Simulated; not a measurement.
**Alloy of CaF2 and CdF2 (20 of 32 Ca sites exchanged), 96 atoms**

Wanted: the relaxed alloy cell and its gap (PBEsol).

Method: density functional theory, PAW datasets, plane waves.

## 1. The starting cell

96 atoms (64 F, 20 Cd, 12 Ca); a = 10.796 Å, b = 10.796 Å, c = 10.796 Å, α = 90.00°, β = 90.00°, γ = 90.00°. All atoms were shaken off their sites by about 0.02 Å along each axis.

The runs, in order: (2) PBEsol cell relaxation at the single k point (¼, ¼, ¼), on 1 × NVIDIA H100 80GB HBM3 with 4 threads of AMD EPYC 7R13.

## 2. Relaxing cell and atoms with PBEsol

Input file in.yaml:

```yaml
crystal:
  lattice:
    - [10.795967, 0.000000, 0.000000]
    - [0.000000, 10.795967, 0.000000]
    - [0.000000, 0.000000, 10.795967]
  atoms:
    - { symbol: F, position: [0.373607, 0.124357, 0.126085] }
    - { symbol: F, position: [0.375791, 0.123527, 0.623488] }
    - { symbol: F, position: [0.375058, 0.628050, 0.123319] }
    - { symbol: F, position: [0.373657, 0.624987, 0.626459] }
    - { symbol: F, position: [0.876154, 0.124372, 0.128650] }
    - { symbol: F, position: [0.873171, 0.127005, 0.624199] }
    - { symbol: F, position: [0.874979, 0.622251, 0.125545] }
    - { symbol: F, position: [0.873201, 0.625400, 0.626477] }
    - { symbol: F, position: [0.123569, 0.373340, 0.123264] }
    - { symbol: F, position: [0.125607, 0.376733, 0.623174] }
    - { symbol: F, position: [0.124559, 0.873503, 0.123052] }
    - { symbol: F, position: [0.124562, 0.874609, 0.627189] }
    - { symbol: F, position: [0.626985, 0.375719, 0.125284] }
    - { symbol: F, position: [0.622560, 0.374052, 0.625524] }
    - { symbol: F, position: [0.623615, 0.875659, 0.127171] }
    - { symbol: F, position: [0.624326, 0.873832, 0.624534] }
    - { symbol: F, position: [0.124173, 0.123363, 0.373451] }
    - { symbol: F, position: [0.127991, 0.123134, 0.872919] }
    - { symbol: F, position: [0.124581, 0.625612, 0.374602] }
    - { symbol: F, position: [0.126037, 0.625063, 0.874742] }
    - { symbol: F, position: [0.626283, 0.123692, 0.373292] }
    - { symbol: F, position: [0.625290, 0.126271, 0.878667] }
    - { symbol: F, position: [0.626594, 0.622506, 0.371028] }
    - { symbol: F, position: [0.625543, 0.624405, 0.872973] }
    - { symbol: F, position: [0.128714, 0.125645, 0.124564] }
    - { symbol: F, position: [0.125460, 0.123475, 0.623409] }
    - { symbol: F, position: [0.122748, 0.625007, 0.127107] }
    - { symbol: F, position: [0.122903, 0.625503, 0.624887] }
    - { symbol: F, position: [0.626516, 0.121749, 0.126475] }
    - { symbol: F, position: [0.624422, 0.123503, 0.625308] }
    - { symbol: F, position: [0.623468, 0.626125, 0.124843] }
    - { symbol: F, position: [0.627441, 0.624938, 0.625354] }
    - { symbol: F, position: [0.378011, 0.375201, 0.374551] }
    - { symbol: F, position: [0.376848, 0.377103, 0.875878] }
    - { symbol: F, position: [0.374555, 0.875077, 0.376486] }
    - { symbol: F, position: [0.371426, 0.876318, 0.874236] }
    - { symbol: F, position: [0.876111, 0.375583, 0.375041] }
    - { symbol: F, position: [0.875179, 0.374593, 0.875008] }
    - { symbol: F, position: [0.873865, 0.875365, 0.372325] }
    - { symbol: F, position: [0.873672, 0.875371, 0.873347] }
    - { symbol: F, position: [0.374612, 0.374554, 0.122864] }
    - { symbol: F, position: [0.374166, 0.377057, 0.629251] }
    - { symbol: F, position: [0.374296, 0.876482, 0.124979] }
    - { symbol: F, position: [0.374076, 0.872909, 0.621282] }
    - { symbol: F, position: [0.876473, 0.374472, 0.127015] }
    - { symbol: F, position: [0.877932, 0.374572, 0.624209] }
    - { symbol: F, position: [0.877796, 0.878813, 0.125722] }
    - { symbol: F, position: [0.874661, 0.877056, 0.625521] }
    - { symbol: F, position: [0.377339, 0.127387, 0.373663] }
    - { symbol: F, position: [0.373480, 0.125771, 0.872580] }
    - { symbol: F, position: [0.373497, 0.624484, 0.375864] }
    - { symbol: F, position: [0.376207, 0.627476, 0.873887] }
    - { symbol: F, position: [0.875449, 0.123338, 0.372523] }
    - { symbol: F, position: [0.875762, 0.125407, 0.876079] }
    - { symbol: F, position: [0.875759, 0.628021, 0.373852] }
    - { symbol: F, position: [0.876258, 0.626777, 0.875547] }
    - { symbol: F, position: [0.125713, 0.371968, 0.377315] }
    - { symbol: F, position: [0.125133, 0.375780, 0.876120] }
    - { symbol: F, position: [0.125056, 0.877500, 0.376946] }
    - { symbol: F, position: [0.122871, 0.876272, 0.878777] }
    - { symbol: F, position: [0.627390, 0.377921, 0.377366] }
    - { symbol: F, position: [0.627235, 0.376436, 0.874394] }
    - { symbol: F, position: [0.625385, 0.878325, 0.371453] }
    - { symbol: F, position: [0.624372, 0.875057, 0.876546] }
    - { symbol: Cd, position: [0.000969, 0.998505, 0.005407] }
    - { symbol: Cd, position: [0.000074, 0.001740, 0.498205] }
    - { symbol: Cd, position: [0.997758, 0.501180, 0.499425] }
    - { symbol: Cd, position: [0.496753, 0.500662, 0.500993] }
    - { symbol: Cd, position: [0.248851, 0.250580, 0.997853] }
    - { symbol: Cd, position: [0.248944, 0.750710, 0.000794] }
    - { symbol: Cd, position: [0.750760, 0.250720, 0.002477] }
    - { symbol: Cd, position: [0.749811, 0.750750, 0.496084] }
    - { symbol: Cd, position: [0.250904, 0.999086, 0.249963] }
    - { symbol: Cd, position: [0.250551, 0.001193, 0.748949] }
    - { symbol: Cd, position: [0.247842, 0.498024, 0.251946] }
    - { symbol: Cd, position: [0.250651, 0.499947, 0.749005] }
    - { symbol: Cd, position: [0.749229, 0.998598, 0.247824] }
    - { symbol: Cd, position: [0.748962, 0.000356, 0.749244] }
    - { symbol: Cd, position: [0.004048, 0.247302, 0.251957] }
    - { symbol: Cd, position: [0.000405, 0.252630, 0.748109] }
    - { symbol: Cd, position: [0.000547, 0.750691, 0.746353] }
    - { symbol: Cd, position: [0.502058, 0.250176, 0.249568] }
    - { symbol: Cd, position: [0.501454, 0.252600, 0.745207] }
    - { symbol: Cd, position: [0.500145, 0.751322, 0.254026] }
    - { symbol: Ca, position: [0.003817, 0.503441, 0.000043] }
    - { symbol: Ca, position: [0.501621, 0.001348, 0.000562] }
    - { symbol: Ca, position: [0.500046, 0.001273, 0.499210] }
    - { symbol: Ca, position: [0.497863, 0.500768, 0.998846] }
    - { symbol: Ca, position: [0.247894, 0.249869, 0.498874] }
    - { symbol: Ca, position: [0.250955, 0.749778, 0.501361] }
    - { symbol: Ca, position: [0.748752, 0.250553, 0.498404] }
    - { symbol: Ca, position: [0.749320, 0.749153, 0.001618] }
    - { symbol: Ca, position: [0.753404, 0.500426, 0.248398] }
    - { symbol: Ca, position: [0.749037, 0.499309, 0.751121] }
    - { symbol: Ca, position: [0.000721, 0.749314, 0.249903] }
    - { symbol: Ca, position: [0.504584, 0.752499, 0.750086] }
  symmetry: { detect: false }
kpoints:
  mp_grid: { grid: [1, 1, 1], shift: [0.25, 0.25, 0.25] }
hamiltonian:
  xc: pbesol
scf:
  occupations: { method: fermi_dirac, width: 0.01 }
relax:
  f_tol: 0.03
  max_steps: 80
  escape_saddle: false
  adjacent_minimum: "off"
  cell: { fix: [shape] }
output:
  forces: true
  eigenvalues: true
  populations: true
```

Command:

```console
$ dft run in.yaml --threads 4 --pin off --max-ram 61750MiB --runs-dir r --events-out ev --progress --plain --backend cuda --devices 0, --max-vram 37GiB
```

Standard output:

```text
Pseudopotentials: kind: paw
Functional definition: PBEsol
  exchange = pbesol_x
  correlation = pbesol_c
Crystal: 96 atoms, lattice volume = 1258.301 Å³
Basis set: ecut = 420 eV, 24573 PW (Γ), exchange–correlation on 150×150×150 points (8 copies of the dense FFT grid, shifted against one another)
Bands: 581, of which v1, the nominal top of the filled ones, is band 484 counted from 1 (483 counted from 0)
Symmetry: 1 space group operations
k-points: 1
Non-local potential: F, projectors of the file, l = 0: 2, l = 1: 2, l = 2: 1
Non-local potential: Cd, projectors of the file, l = 0: 3, l = 1: 2, l = 2: 2, l = 3: 1
Non-local potential: Ca, projectors of the file, l = 0: 3, l = 1: 2, l = 2: 2
PAW form: soft (Blöchl's): semilocal exchange-correlation on the pseudo side does not see the compensation charge
PAW frozen core: F, regenerated for the run's functional, and the local potential with it (the file was generated under x = pbe(κ = 0.804, μ = 0.2195149727645171), c = pbe(β = 0.06672455060314922))
PAW frozen core: Cd, regenerated for the run's functional, and the local potential with it (the file was generated under x = pbe(κ = 0.804, μ = 0.2195149727645171), c = pbe(β = 0.06672455060314922))
PAW frozen core: Ca, regenerated for the run's functional, and the local potential with it (the file was generated under x = pbe(κ = 0.804, μ = 0.2195149727645171), c = pbe(β = 0.06672455060314922))
PAW one-centre angular grid: F, 110 points (default); XC on 64 Gauss nodes
PAW one-centre angular grid: Cd, 590 points (default); XC on 64 Gauss nodes
PAW one-centre angular grid: Ca, 110 points (default); XC on 64 Gauss nodes
Initial density: superposition of atomic densities (neutral atoms: chi_scale 0, normalization atom), corrected by the library's trained network
Initial wavefunctions: pseudopotential atomic-orbital guess
Functional: x = pbesol(κ = 0.804, μ = 0.12345679012345678), c = pbesol(β = 0.046)
SCF iter   1: F=—  HF=-236528.048465 eV  |F-HF|=—  |Δ(HF+E_count)|=         —  Δρ=1.59e-2  dr2=2.05e0  ethr=1.77e-3  ⟨swp⟩=6.0  Hψ=2149  notcnv=0  defer=60
preconditioner: auto → Resta (q_TF=auto, 2.612 Å⁻¹)  ε∞=4.5  [insulator: Δε(μ)=4.165 eV  Ē_g=15.760 eV  σ=0.010 eV  W_gap=1.00  n_scr=388 (ndim 8)  ℏωp=29.3 eV  f_vac=0.130  D(μ)=0.00/eV (n_scr^D=0)  ε∞_Penn≈4.5]
SCF iter   2: F=—  HF=-236527.453137 eV  |F-HF|=—  |Δ(HF+E_count)|=   5.95e-1  Δρ=2.78e-3  dr2=4.45e-2  ethr=2.12e-4  ⟨swp⟩=2.0  Hψ=1035  notcnv=0  defer=93
SCF iter   3: F=—  HF=-236527.459220 eV  |F-HF|=—  |Δ(HF+E_count)|=   6.08e-3  Δρ=1.18e-3  dr2=1.26e-2  ethr=4.59e-6  ⟨swp⟩=2.0  Hψ=708  notcnv=0  defer=93
SCF iter   4: F=—  HF=-236527.470402 eV  |F-HF|=—  |Δ(HF+E_count)|=   1.12e-2  Δρ=5.22e-4  dr2=2.80e-3  ethr=1.31e-6  ⟨swp⟩=3.0  Hψ=896  notcnv=0  defer=93
SCF iter   5: F=—  HF=-236527.449915 eV  |F-HF|=—  |Δ(HF+E_count)|=   2.05e-2  Δρ=1.17e-4  dr2=2.25e-4  ethr=2.90e-7  ⟨swp⟩=2.0  Hψ=780  notcnv=0  defer=93
SCF iter   6: F=—  HF=-236527.450040 eV  |F-HF|=—  |Δ(HF+E_count)|=   1.25e-4  Δρ=6.85e-5  dr2=5.16e-5  ethr=2.33e-8  ⟨swp⟩=2.0  Hψ=842  notcnv=0  defer=93
SCF iter   7: F=—  HF=-236527.464043 eV  |F-HF|=—  |Δ(HF+E_count)|=   1.40e-2  Δρ=1.84e-5  dr2=4.32e-6  ethr=5.33e-9  ⟨swp⟩=2.0  Hψ=880  notcnv=0  defer=93
SCF iter   8: F=—  HF=-236527.464056 eV  |F-HF|=—  |Δ(HF+E_count)|=   1.27e-5  Δρ=1.29e-5  dr2=1.28e-6  ethr=4.47e-10  ⟨swp⟩=2.0  Hψ=880  notcnv=0  defer=93
SCF iter   9: F=—  HF=-236527.464056 eV  |F-HF|=—  |Δ(HF+E_count)|=   4.49e-7  Δρ=3.21e-6  dr2=1.02e-7  ethr=1.32e-10  ⟨swp⟩=2.0  Hψ=879  notcnv=0  defer=93
SCF iter  10: F=-236527.464057 eV  HF=-236527.464057 eV  |F-HF|=1.94e-8  |Δ(HF+E_count)|=   2.30e-7  Δρ=1.02e-6  dr2=1.33e-8  ethr=1.03e-11  ⟨swp⟩=11.0  Hψ=2774  notcnv=0
SCF 1 converged in 10 iterations: F = -236527.464057 eV  dr2 = 1.33e-8
relax step   1: F+E_penalty+E_count = -236527.46405670 eV  Δ(F+E_penalty+E_count) = +0.000e0 eV  max|allowed force component| = 5.723e-1 eV/Å  Δτ_max = 0.0000 Å  P = +0.180 GPa  Ω = 1258.301 Å³  fix = [alpha, beta, gamma, b/a, c/a]  reactions: b/a +0.008, c/a -0.006 GPa; alpha +0.092, beta +0.111, gamma +0.034 GPa/rad  (10 SCF iters, dr2 threshold 1.00e-7 eV, accepted)
[... 12 lines left out ...]
relax step   2: F+E_penalty+E_count = -236527.71586324 eV  Δ(F+E_penalty+E_count) = -2.518e-1 eV  max|allowed force component| = 1.627e-1 eV/Å  Δτ_max = 0.0521 Å  P = +0.068 GPa  Ω = 1258.777 Å³  energy of the carried Pulay correction = -2.060e-3 eV  fix = [alpha, beta, gamma, b/a, c/a]  reactions: b/a +0.001, c/a -0.001 GPa; alpha +0.031, beta +0.059, gamma +0.016 GPa/rad  (7 SCF iters, dr2 thres [...]
[... 12 lines left out ...]
relax step   3: F+E_penalty+E_count = -236527.77069662 eV  Δ(F+E_penalty+E_count) = -5.483e-2 eV  max|allowed force component| = 6.019e-3 eV/Å  Δτ_max = 0.0350 Å  P = -0.005 GPa  Ω = 1259.275 Å³  energy of the carried Pulay correction = -4.214e-3 eV  fix = [alpha, beta, gamma, b/a, c/a]  reactions: b/a +0.000, c/a -0.000 GPa; alpha +0.011, beta +0.033, gamma +0.012 GPa/rad  (8 SCF iters, dr2 thres [...]
[... 8 lines left out ...]
relax step   4: F+E_penalty+E_count = -236527.77069660 eV  Δ(F+E_penalty+E_count) = +2.360e-8 eV  max|allowed force component| = 6.045e-3 eV/Å  Δτ_max = 0.0000 Å  P = +0.001 GPa  Ω = 1259.275 Å³  fix = [alpha, beta, gamma, b/a, c/a]  reactions: b/a +0.000, c/a -0.000 GPa; alpha +0.002, beta +0.024, gamma +0.003 GPa/rad  stress off target by 1.21e-3 GPa on what of the cell is left free  SCF on the [...]
SCF converged after 5 iterations
Free energy (F): -236527.770697 eV
Harris-Foulkes:  -236527.770697 eV  (|F-HF|=3.38e-9)
Internal energy: -236527.770697 eV  (E = F + TS)
E sigma→0 (E₀):  -236527.770697 eV
Fermi energy:    7.429223 eV
--- Per-component energies (eV) ---
  E_band       = -12059.781263
  E_kinetic    = 26649.227715
  E_local      = -112178.522201  (includes V_loc(G=0)·N_el)
  E_nonlocal   = 6303.008539
  E_hartree    = 48000.250143
  E_xc         = -10159.620345
  E_vxc        = -12940.077386  (∫ρ·V_xc dr)
  E_paw        = -102782.128542  (= ΣΔE_a)
  E_vpaw       = -15894.048743  (= ΣTr[D̂ρ^β])
  E_aug_tail   = 0.129750  (compensation charges beyond the density's cutoff)
  E_ewald      = -92371.096811
  E_core_change = 10.981055  (= ΣΔE_core)
  E_smearing   = -0.000000  (= −TS)
  E_closure    = -0.000000  (closes the sum)
  Σ components = -236527.770697   (vs F -236527.770697, Δ=0.00e0)
--- Forces (eV/Å), atoms counted from 1 ---
  atom   1  F     -0.00106616     0.00050913    -0.00039956
  atom   2  F     -0.00001677     0.00047190     0.00004587
  atom   3  F      0.00309261    -0.00382499     0.00138304
  atom   4  F     -0.00035335     0.00274236     0.00154641
  atom   5  F      0.00030034     0.00109420    -0.00210437
  atom   6  F     -0.00111268    -0.00206769     0.00231423
  atom   7  F     -0.00250279     0.00239091    -0.00032257
  atom   8  F      0.00179353     0.00099850    -0.00094308
  atom   9  F     -0.00067574     0.00113709    -0.00081935
  atom  10  F     -0.00191829     0.00063122    -0.00284048
  atom  11  F      0.00179265     0.00359521    -0.00309667
  atom  12  F     -0.00228394     0.00147942    -0.00395354
  atom  13  F      0.00121076     0.00368806     0.00006725
  atom  14  F      0.00350224     0.00252297    -0.00055143
  atom  15  F     -0.00076121    -0.00017803     0.00198222
  atom  16  F     -0.00142525     0.00080485    -0.00350996
  atom  17  F      0.00075566    -0.00200989     0.00528756
  atom  18  F     -0.00043466    -0.00096485     0.00030603
  atom  19  F     -0.00125399     0.00233939    -0.00012256
  atom  20  F     -0.00175527     0.00268599     0.00113308
  atom  21  F      0.00237258    -0.00173740    -0.00253221
  atom  22  F     -0.00055817    -0.00189566     0.00043782
  atom  23  F     -0.00050603    -0.00217307     0.00052436
  atom  24  F      0.00084337    -0.00041638     0.00274451
  atom  25  F     -0.00055788    -0.00016351     0.00132080
  atom  26  F      0.00137738    -0.00211974     0.00165918
  atom  27  F      0.00266007     0.00187081    -0.00243910
  atom  28  F     -0.00042967     0.00036213     0.00039737
  atom  29  F     -0.00081656     0.00218585    -0.00114689
  atom  30  F     -0.00115629     0.00214702    -0.00024430
  atom  31  F     -0.00143496    -0.00135895     0.00402303
  atom  32  F      0.00279875     0.00082515    -0.00094897
  atom  33  F     -0.00048094    -0.00121005     0.00071025
  atom  34  F     -0.00158755    -0.00155807    -0.00162939
  atom  35  F      0.00032799     0.00025329     0.00156929
  atom  36  F     -0.00070762    -0.00322805     0.00202572
  atom  37  F     -0.00278380    -0.00099306    -0.00078121
  atom  38  F      0.00280380    -0.00134236     0.00164875
  atom  39  F      0.00220252     0.00032488    -0.00060582
  atom  40  F      0.00501880     0.00358916     0.00312932
  atom  41  F      0.00310200     0.00099898    -0.00172527
  atom  42  F     -0.00007030    -0.00118608    -0.00314645
  atom  43  F     -0.00211787    -0.00178359    -0.00017473
  atom  44  F      0.00234513     0.00019040    -0.00081366
  atom  45  F      0.00094127    -0.00127510     0.00100633
  atom  46  F     -0.00050821    -0.00055137    -0.00116426
  atom  47  F     -0.00138553     0.00081547     0.00049172
  atom  48  F     -0.00247104    -0.00160992     0.00409040
  atom  49  F     -0.00044391    -0.00098712    -0.00114563
  atom  50  F     -0.00139597    -0.00199566     0.00010494
  atom  51  F      0.00108939     0.00001940    -0.00011738
  atom  52  F     -0.00260188     0.00057276    -0.00057108
  atom  53  F     -0.00261998     0.00135976    -0.00276178
  atom  54  F     -0.00147081     0.00011312    -0.00162547
  atom  55  F     -0.00241868     0.00040691    -0.00129820
  atom  56  F     -0.00300592    -0.00178714    -0.00240087
  atom  57  F     -0.00054272     0.00161565     0.00222112
  atom  58  F     -0.00030045     0.00109876     0.00096415
  atom  59  F     -0.00139382    -0.00223877    -0.00041882
  atom  60  F      0.00272902     0.00107205    -0.00356007
  atom  61  F     -0.00045879     0.00409377    -0.00429760
  atom  62  F     -0.00000117    -0.00303238     0.00136510
  atom  63  F      0.00131945    -0.00148578     0.00120829
  atom  64  F      0.00111749    -0.00007954     0.00124490
  atom  65  Cd    -0.00204557    -0.00164327     0.00161066
  atom  66  Cd     0.00230899    -0.00151897     0.00129485
  atom  67  Cd     0.00123592    -0.00032055    -0.00091892
  atom  68  Cd     0.00355192     0.00490522     0.00012278
  atom  69  Cd     0.00102884     0.00060103    -0.00105412
  atom  70  Cd     0.00002926     0.00018112    -0.00184078
  atom  71  Cd    -0.00030009    -0.00117033    -0.00217744
  atom  72  Cd     0.00144747     0.00241512     0.00023110
  atom  73  Cd     0.00064387    -0.00158055     0.00077179
  atom  74  Cd    -0.00031730     0.00110316     0.00280775
  atom  75  Cd     0.00064604     0.00178327    -0.00353411
  atom  76  Cd    -0.00035173     0.00244871     0.00093155
  atom  77  Cd     0.00027429    -0.00126257     0.00097097
  atom  78  Cd     0.00539769     0.00072690     0.00134153
  atom  79  Cd    -0.00346916     0.00418203    -0.00323134
  atom  80  Cd    -0.00279704    -0.00010576     0.00146704
  atom  81  Cd     0.00303850     0.00098864    -0.00094779
  atom  82  Cd     0.00141274     0.00389343    -0.00100719
  atom  83  Cd    -0.00122009    -0.00321604     0.00477739
  atom  84  Cd    -0.00102011    -0.00328322     0.00054607
  atom  85  Ca     0.00258662    -0.00417213    -0.00059390
  atom  86  Ca    -0.00221733     0.00199925    -0.00225372
  atom  87  Ca     0.00081377    -0.00604541     0.00126031
  atom  88  Ca    -0.00128210     0.00000050     0.00355006
  atom  89  Ca     0.00036787     0.00032138    -0.00063779
  atom  90  Ca    -0.00176107    -0.00211157     0.00078943
  atom  91  Ca    -0.00137177    -0.00149844     0.00041484
  atom  92  Ca     0.00433276     0.00248026     0.00164062
  atom  93  Ca    -0.00203850    -0.00384112    -0.00253642
  atom  94  Ca    -0.00240297    -0.00051121     0.00113054
  atom  95  Ca    -0.00157715     0.00091312     0.00254618
  atom  96  Ca    -0.00065781    -0.00241188    -0.00020489
  max |Σ_I F_I| component: 7.41e-6 eV/Å
--- Stress (GPa, compression-positive) ---
        0.001256      -0.002987      -0.024278
       -0.002987       0.001476      -0.002082
       -0.024278      -0.002082       0.000888
  P = ⅓ Tr σ = 0.0012 GPa (0.012 kbar)
--- Band table (eV) ---
  k-point 0: bands = [... 472 lower levels ..., "5.0895", "5.1065", "5.1141", "5.1240", "5.1417", "5.1587", "5.1683", "5.1965", "5.2013", "5.2126", "5.2244", "5.2410", "9.6150", "10.3971", "10.5949", "10.8356", "11.1726", "11.3981", "11.6575", "11.7865", "11.9365", "12.0847", "12.1278", "12.2490", ... 85 higher levels ...]
--- Relaxed structure (3 steps of the walk, 3 accepted, 1 SCFs on fresh bases) ---
  F+E_penalty+E_count = -236527.77069660 eV   max|allowed force component| = 6.045e-3 eV/Å   (the final SCF, on the basis selected at the relaxed cell)
  cell:  # Å, volume = 1259.2748 Å³
    - [10.798750558508912, 3.567917074505425e-145, 4.73993252499341e-144]
    - [3.567917074505425e-145, 10.798750558508912, 2.8754750951223446e-112]
    - [4.73993252499341e-144, 2.8754750951223446e-112, 10.798750558508912]
  atoms:
    - { symbol: F, position: [0.3751209367363035, 0.12546740292101213, 0.12483833125367993] }
    - { symbol: F, position: [0.37496182901350417, 0.12544714920289204, 0.6252926302974882] }
[... 94 atoms left out ...]
--- Löwdin populations: 96 sites ---
  site symbol       q [e]
     0      F      7.7094
     1      F      7.7270
[... 94 atoms left out ...]
  spilling = 0.005615 (of n_electrons = 968.000000)
```

It took 11 s on 1 × NVIDIA H100 80GB HBM3 with 4 threads of AMD EPYC 7R13, shared host; peak host memory 1.3 GiB.

The walk (solves on a freshly chosen basis count as rows, and their energies jump a little):

```tsv
accepted step	energy change (eV)	largest force component (eV/Å)	SCF cycles	pressure (GPa)
1	0.000	0.572	10	0.18
2	-0.252	0.163	7	0.07
3	-0.307	0.006	8	-0.01
4	-0.307	0.006	5	0.00
```

Largest shifts, less the median shift:

```tsv
atom	shift (Å)	dx	dy	dz
Cd65	0.067	-0.005	0.024	-0.063
Cd83	0.061	-0.016	-0.023	0.054
F23	0.058	-0.017	0.035	0.043
Ca96	0.054	-0.049	-0.022	-0.004
Ca85	0.052	-0.036	-0.037	-0.003
Cd79	0.051	-0.037	0.026	-0.024
F44	0.050	0.010	0.029	0.039
F42	0.049	0.011	-0.017	-0.045
```

|  | before | after | change |
| --- | --- | --- | --- |
| a (Å) | 10.796 | 10.799 | +0.03 % |
| b (Å) | 10.796 | 10.799 | +0.03 % |
| c (Å) | 10.796 | 10.799 | +0.03 % |
| volume (Å³/atom) | 13.107 | 13.117 | +0.08 % |

Bond lengths by pair after relaxation (within a distance cut, which drops stretched bonds):

```tsv
pair	count	mean (Å)	spread (Å)	least	most
Ca–F	96	2.340	0.002	2.336	2.344
Cd–F	160	2.337	0.003	2.327	2.346
```

At the single k point (¼, ¼, ¼) the filled levels end at 5.241 eV and the empty ones begin at 9.615 eV, a spacing of 4.37 eV.

## 3. Summary of results

| level | time | top filled to lowest empty (eV) |
| --- | --- | --- |
| PBEsol, relaxation | 11 s (GPU) | 4.37 |

| quantity | value |
| --- | --- |
| relaxation | 4 recorded steps, 0.31 eV gained |
| largest shift | 0.07 Å (Cd65) |
| relaxed cell | a = 10.799 Å, b = 10.799 Å, c = 10.799 Å, α = 90.00°, β = 90.00°, γ = 90.00° |
| mean bonds | Ca–F 2.340, Cd–F 2.337 Å |

Relaxation gains 0.31 eV, with shifts up to 0.07 Å (Cd65), while the volume changes by +0.1 %. The mean lengths differ by only 0.00 Å, over all coordinations together. With one k point the spacing samples only the states that fold onto it, so it can exceed the gap over the zone.
